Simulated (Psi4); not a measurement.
# CH4FSSn (SMILES [CH3][Sn]([F])[SH]): UMP2/def2-SVPD (density fitting, core potential, density fitting for correlation, sweep point 6)

Aim: a single-point energy of CH4FSSn. 

The calculation is run with Psi4 1.11.

## Step 1: Starting point

CH4FSSn has 8 atoms, charge 0, and is taken as a doublet. As SMILES, `[CH3][Sn]([F])[SH]`. Geometry: relaxed at PBE0-D4/def2-TZVP.

Bond lengths: C1–Sn2 2.168 Å, Sn2–F3 1.941 Å, Sn2–S4 2.424 Å, C1–H5 1.088 Å, C1–H6 1.089 Å, C1–H7 1.091 Å, S4–H8 1.345 Å. Angles: C1–Sn2–F3 103.8°, C1–Sn2–S4 109.4°, F3–Sn2–S4 101.7°, Sn2–C1–H5 109.6°, Sn2–C1–H6 109.0°, Sn2–C1–H7 105.6°, Sn2–S4–H8 90.9°, H5–C1–H6 110.8°, H5–C1–H7 110.8°, H6–C1–H7 110.9°.

## Step 2: The energy at UMP2/def2-SVPD (density fitting, core potential, density fitting for correlation, sweep point 6)

The input, input.dat:

```
memory 1600 MB

molecule geom {
  0 2
  C      0.587900     1.174700    -0.623700
  Sn    -0.909800     0.006200     0.421700
  F     -0.136000    -0.268900     2.180400
  S     -0.931500    -2.250500    -0.464200
  H      0.550800     2.206800    -0.281200
  H      0.398800     1.116500    -1.694800
  H      1.545400     0.717400    -0.372000
  H     -1.013300    -2.759300     0.777800
  symmetry c1
}

set globals {
  basis def2-SVPD
  reference uhf
  scf_type df
  num_frozen_docc 11
  guess sap
}

energy("mp2")
print_variables()
```

Started as:

```sh
$ psi4 input.dat output.dat -n 1
```

output.dat:

```text
Psi4 1.11 release

   => Loading Basis Set <=

    Name: DEF2-SVPD
    Role: ORBITAL
    Keyword: BASIS

    !!!  WARNING: ECP capability is in beta. Please check occupations closely.  !!!

         ---------------------------------------------------------
                                   SCF
                              UHF Reference
                        1 Threads,   1525 MiB Core
         ---------------------------------------------------------

  ==> Geometry <==

    Molecular point group: c1
    Full point group: C1

    Geometry (in Angstrom), charge = 0, multiplicity = 2:

[... 117 lines left out ...]
   @DF-UHF iter   1:  -556.18407250802420   -5.56184e+02   1.63738e-01 ADIIS
[... 6 lines left out ...]
   @DF-UHF iter   8:  -750.33376488440035   -1.92723e-03   1.12562e-04 ADIIS/DIIS
[... 6 lines left out ...]
   @DF-UHF iter  15:  -750.33451952955443   -1.28468e-07   4.73938e-07 DIIS
[... 9 lines left out ...]
   @Spin Contamination Metric:   1.599060272E-02
[... 53 lines left out ...]
    Nuclear Repulsion Energy =            253.6060983252577330
[... 63 lines left out ...]
	 Reference Energy          =    -750.3345195476030085 [Eh]
[... 11 lines left out ...]
	 SCS Opposite-Spin Energy  =      -0.5304188402690883 [Eh]
[... 32 lines left out ...]
  "SCS-MP2 TOTAL ENERGY"                 =>    -750.916494088034
[... 5 lines left out ...]
  Array Variable Map:
  ----------------------------------------------------------------------------
  "CURRENT DIPOLE"                       =>      -0.298094234633 ... -0.741912184340 1 by 3
  "SCF DIPOLE"                           =>      -0.298094234633 ... -0.741912184340 1 by 3
  "SCF TOTAL ENERGIES"                   =>    -556.184072508024 ... -750.334519547603 1 by 20

    Psi4 run time: 0:00:03.34
```

Wall time 4.2 s (1 thread of INTEL XEON PLATINUM 8581C at 2.30GHz (Emerald Rapids), shared host); peak memory 0.28 GiB.

## Step 3: What came out

At UMP2/def2-SVPD (density fitting, core potential, density fitting for correlation, sweep point 6), 11 core orbitals frozen:

| quantity | value |
| --- | --- |
| total energy | -750.93120 Eh |
| HOMO energy (Hartree–Fock orbitals) (highest over α and β) | -9.11 eV |
| LUMO energy (Hartree–Fock orbitals) (lowest over α and β) | -0.33 eV |
| correlation energy (11 core orbitals frozen) | -596.7 mEh |
| ⟨S²⟩ | 0.766 |
